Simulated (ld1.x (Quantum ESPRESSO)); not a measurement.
**A TM potential for W, from input to tests**

Do these settings give a usable potential? It is generated, then checked for transferability, scattering, ghosts and hardness.

Method: ld1.x (Quantum ESPRESSO) 7.5, PW91, fully relativistic.

### Step 1. Starting point

Typed settings, in words:

```json
{
  "element": "tungsten (W, Z = 74)",
  "type": "norm-conserving Troullier–Martins (Kleinman–Bylander form)",
  "frozen core": "[Kr] 4d10 4f14 5s2",
  "valence charge": "12",
  "reference configuration": "5p6 5d4.5 6s1.5 6p0",
  "partial waves": "6s (bound): rc 2.70 bohr; 5p (bound): rc 2.05 bohr; 5d (bound): rc 2.00 bohr; 5f channel at 0.35 Ry: rc 2.75 bohr",
  "local potential": "all-electron potential smoothed inside 2.25 bohr (lloc = -1)",
  "core correction": "a·sin(br)/r model core, default radius (core density twice the valence density)"
}
```

### Step 2. The generation run

Input file W.in:

```
 &input
   title='W', zed=74., rel=2, dft='PW91', iswitch=3,
   config='[Xe] 4f14 5d4.5 5f-2 6s1.5 6p0', rel_dist='average',
   nld=7, rlderiv=3.00, eminld=-5.0, emaxld=5.0, deld=0.02
 /
 &inputp
   pseudotype=2, tm=.true., lloc=-1, rcloc=2.25,
   nlcc=.true.,
   file_pseudopw='W.UPF', file_wfcaegen='ae.wfc', file_wfcncgen='nc.wfc', file_beta='beta', file_chi='chi'
 /
4
6S  1  0   1.50   0.00  2.70  2.70  0.0
5P  2  1   6.00   0.00  2.05  2.05  0.0
5D  3  2   4.50   0.00  2.00  2.00  0.0
5F  4  3  -2.00   0.35  2.75  2.75  0.0
 &test
   configts(1)='5p6 5d4.5 6s1.5 6p0'
 /
```

Launch:

```bash
$ ld1.x < W.in > W.out
```

The output, W.out (without the banner and most projector matrices):

```text
     Program LD1 v.7.5
     --------------------------- All-electron run ----------------------------

     W
     dirac relativistic calculation

     atomic number is 74.00
     dft =PW91   lsd =0 sic =0 latt =0  beta=0.20 tr2=1.0E-14
     Exchange-correlation= PW91
                           (   1   4   2   2   0   0   0)
     mesh =1273 r(mesh) =  99.08072 a.u. xmin = -7.00 dx = 0.01250
     1 Ry =  13.60569312 eV, c = 137.03599908

     n l j   nl                  e(Ry)          e(Ha)          e(eV)
     Spin orbit split results
     1 0 0.5 1S 1( 2.00)     -5101.1596     -2550.5798    -69404.8119
     2 0 0.5 2S 1( 2.00)      -879.7746      -439.8873    -11969.9439
     2 1 0.5 2P 1( 2.00)      -841.2580      -420.6290    -11445.8983
     2 1 1.5 2P 1( 4.00)      -741.7944      -370.8972    -10092.6266
     3 0 0.5 3S 1( 2.00)      -202.5426      -101.2713     -2755.7322
     3 1 0.5 3P 1( 2.00)      -185.4018       -92.7009     -2522.5199
     3 1 1.5 3P 1( 4.00)      -163.8947       -81.9473     -2229.9006
     4 0 0.5 4S 1( 2.00)       -41.7190       -20.8595      -567.6166
     4 1 0.5 4P 1( 2.00)       -34.6128       -17.3064      -470.9313
     4 1 1.5 4P 1( 4.00)       -29.6268       -14.8134      -403.0933
     3 2 1.5 3D 1( 4.00)      -135.0552       -67.5276     -1837.5202
     3 2 2.5 3D 1( 6.00)      -130.3788       -65.1894     -1773.8944
     5 0 0.5 5S 1( 2.00)        -5.7290        -2.8645       -77.9473
     5 1 0.5 5P 1( 2.00)        -3.6289        -1.8145       -49.3741
     5 1 1.5 5P 1( 4.00)        -2.9092        -1.4546       -39.5810
     4 2 1.5 4D 1( 4.00)       -17.9623        -8.9812      -244.3896
     4 2 2.5 4D 1( 6.00)       -17.0438        -8.5219      -231.8928
     4 3 2.5 4F 1( 6.00)        -2.4545        -1.2272       -33.3948
     4 3 3.5 4F 1( 8.00)        -2.2900        -1.1450       -31.1567
     5 2 1.5 5D 1( 1.80)        -0.3199        -0.1600        -4.3528
     5 2 2.5 5D 1( 2.70)        -0.2687        -0.1344        -3.6562
     6 0 0.5 6S 1( 1.50)        -0.4024        -0.2012        -5.4751
     6 1 0.5 6P 1( 0.00)        -0.1191        -0.0596        -1.6210
     6 1 1.5 6P 1( 0.00)        -0.0872        -0.0436        -1.1863
     Averaged results
     1 0     1S 1( 2.00)     -5101.1596     -2550.5798    -69404.8119
     2 0     2S 1( 2.00)      -879.7746      -439.8873    -11969.9439
     2 1     2P 1( 6.00)      -774.9489      -387.4745    -10543.7172
     3 0     3S 1( 2.00)      -202.5426      -101.2713     -2755.7322
     3 1     3P 1( 6.00)      -171.0637       -85.5319     -2327.4404
     4 0     4S 1( 2.00)       -41.7190       -20.8595      -567.6166
     4 1     4P 1( 6.00)       -31.2888       -15.6444      -425.7059
     3 2     3D 1(10.00)      -132.2494       -66.1247     -1799.3447
     5 0     5S 1( 2.00)        -5.7290        -2.8645       -77.9473
     5 1     5P 1( 6.00)        -3.1491        -1.5745       -42.8454
     4 2     4D 1(10.00)       -17.4112        -8.7056      -236.8915
     4 3     4F 1(14.00)        -2.3605        -1.1802       -32.1159
     5 2     5D 1( 4.50)        -0.2892        -0.1446        -3.9348
     6 0     6S 1( 1.50)        -0.4024        -0.2012        -5.4751
     6 1     6P 1( 0.00)        -0.0978        -0.0489        -1.3312

     final scf error:  8.0E-15 reached in  33 iterations

     Etot =  -32334.990266 Ry,  -16167.495133 Ha, -439939.954693 eV

     Ekin =   36439.594379 Ry,   18219.797190 Ha,  495785.938649 eV
     Encl =  -80780.562611 Ry,  -40390.281306 Ha,-1099075.545192 eV
     Eh   =   12659.554698 Ry,    6329.777349 Ha,  172242.016300 eV
     Exc  =    -653.576732 Ry,    -326.788366 Ha,   -8892.364451 eV

     normalization and overlap integrals

     s(1S/1S) =  1.000000  <r> =   0.0183  <r2> =    0.0005  r(max) =   0.0115
     s(2S/2S) =  1.000000  <r> =   0.0769  <r2> =    0.0071  r(max) =   0.0661
     s(2P/2P) =  1.000000  <r> =   0.0636  <r2> =    0.0050  r(max) =   0.0496
     s(2P/2P) =  1.000000  <r> =   0.0716  <r2> =    0.0062  r(max) =   0.0555
     s(3S/3S) =  1.000000  <r> =   0.2005  <r2> =    0.0461  r(max) =   0.1865
     s(3P/3P) =  1.000000  <r> =   0.1905  <r2> =    0.0423  r(max) =   0.1731
     s(3P/3P) =  1.000000  <r> =   0.2053  <r2> =    0.0489  r(max) =   0.1865
     s(4S/4S) =  1.000000  <r> =   0.4494  <r2> =    0.2282  r(max) =   0.4204
     s(4P/4P) =  1.000000  <r> =   0.4546  <r2> =    0.2354  r(max) =   0.4204
     s(4P/4P) =  1.000000  <r> =   0.4878  <r2> =    0.2709  r(max) =   0.4531
     s(3D/3D) =  1.000000  <r> =   0.1797  <r2> =    0.0379  r(max) =   0.1471
     s(3D/3D) =  1.000000  <r> =   0.1842  <r2> =    0.0397  r(max) =   0.1508
     s(5S/5S) =  1.000000  <r> =   1.0686  <r2> =    1.2842  r(max) =   0.9593
     s(5P/5P) =  1.000000  <r> =   1.1792  <r2> =    1.5779  r(max) =   1.0340
     s(5P/5P) =  1.000000  <r> =   1.2853  <r2> =    1.8775  r(max) =   1.1145
     s(4D/4D) =  1.000000  <r> =   0.5047  <r2> =    0.2955  r(max) =   0.4475
     s(4D/4D) =  1.000000  <r> =   0.5162  <r2> =    0.3088  r(max) =   0.4588
     s(4F/4F) =  1.000000  <r> =   0.6031  <r2> =    0.4572  r(max) =   0.4257
     s(4F/4F) =  1.000000  <r> =   0.6129  <r2> =    0.4730  r(max) =   0.4310
     s(5D/5D) =  1.000000  <r> =   2.0665  <r2> =    5.2652  r(max) =   1.4858
     s(5D/5D) =  1.000000  <r> =   2.1772  <r2> =    5.8886  r(max) =   1.5234
     s(6S/6S) =  1.000000  <r> =   3.2222  <r2> =   11.9036  r(max) =   2.6736
     s(6P/6P) =  1.000000  <r> =   4.6124  <r2> =   25.0428  r(max) =   3.5199
     s(6P/6P) =  1.000000  <r> =   5.1894  <r2> =   31.6205  r(max) =   3.9390

     ------------------------ End of All-electron run ------------------------

     --------------------- Generating NC pseudopotential ---------------------

      Generating local potential from pseudized AE potential:
      Matching radius rcloc =   2.2500

      Local pseudo, rcloc= 2.273 Estimated cut-off energy=     4.83 Ry

      Computing core charge for nlcc:

       r > 0.92 : true rho core
       r < 0.92 : rho core = a sin(br)/r    a=  26.51  b=   2.81

      Integrated core pseudo-charge :  12.84

     Fully relativistic calculation: |psi|^2

     Wfc 6S LC norm =  0.99995383 SC norm =  0.00004413 missing  0.00000204

     Wfc 5P LC norm =  0.99965085 SC norm =  0.00034914 missing  0.00000001

     Wfc 5P LC norm =  0.99970312 SC norm =  0.00029683 missing  0.00000004

     Wfc 5D LC norm =  0.99987759 SC norm =  0.00012239 missing  0.00000002

     Wfc 5D LC norm =  0.99988855 SC norm =  0.00010924 missing  0.00000221

      Wfc   6S  rcut= 2.707  Using Troullier-Martins method

      Wfc   5P  rcut= 2.056  Using Troullier-Martins method

      Wfc   5P  rcut= 2.056  Using Troullier-Martins method

      Wfc   5D  rcut= 2.006  Using Troullier-Martins method

      Wfc   5D  rcut= 2.006  Using Troullier-Martins method

      Wfc   5F  rcut= 2.776  Using Troullier-Martins method

      Wfc   5F  rcut= 2.776  Using Troullier-Martins method

     ------------------- End of pseudopotential generation -------------------

     [... the all-electron block is printed once more ...]


     Computing logarithmic derivative in   3.01080
     Computing logarithmic derivative in   3.01080
     Computing the partial wave expansion
     R is outside the sphere for l=    0 j= 0.50
     R is outside the sphere for l=    1 j= 0.50
     R is outside the sphere for l=    1 j= 1.50
     R is outside the sphere for l=    2 j= 1.50
     R is outside the sphere for l=    2 j= 2.50
     R is outside the sphere for l=    3 j= 2.50
     R is outside the sphere for l=    3 j= 3.50

     ---------------------- Testing the pseudopotential ----------------------

     W
     dirac relativistic calculation

     atomic number is 74.00   valence charge is 12.00
     dft =PW91   lsd =0 sic =0 latt =0  beta=0.20 tr2=1.0E-14
     mesh =1273 r(mesh) =  99.08072 xmin = -7.00 dx = 0.01250

     n l  j  nl             e AE (Ry)       e PS (Ry)    De AE-PS (Ry)
     2 1 0.5 5P   1( 2.00)       -3.62893       -3.62893       -0.00000
     2 1 1.5 5P   1( 4.00)       -2.90915       -2.90915        0.00000
     3 2 1.5 5D   1( 1.80)       -0.31993       -0.31992       -0.00001
     3 2 2.5 5D   1( 2.70)       -0.26872       -0.26873        0.00001
     1 0 0.5 6S   1( 1.50)       -0.40242       -0.40242        0.00000
     3 1 0.5 6P   1( 0.00)       -0.11914       -0.11578       -0.00337
     3 1 1.5 6P   1( 0.00)       -0.08719       -0.08728        0.00009

     eps = 8.2E-15  iter = 10

     Etot =  -32334.990266 Ry,  -16167.495133 Ha, -439939.954693 eV
     Etotps =  -119.523261 Ry,     -59.761631 Ha,   -1626.196810 eV

     Ekin =      36.095583 Ry,      18.047791 Ha,     491.105421 eV
     Encl =    -174.609643 Ry,     -87.304821 Ha,   -2375.685217 eV
     Ehrt =      74.497401 Ry,      37.248701 Ha,    1013.588783 eV
     Ecxc =     -42.360444 Ry,     -21.180222 Ha,    -576.343207 eV
     (Ecc =     -26.304534 Ry,     -13.152267 Ha,    -357.891421 eV)
     Epseu=     -13.146158 Ry,      -6.573079 Ha,    -178.862590 eV

     ---------------------- End of pseudopotential test ----------------------
```

It took 4.1 s on 1 thread, shared host. (Generation and the later configuration tests together.)

(Part 1 of 2 ends here.)
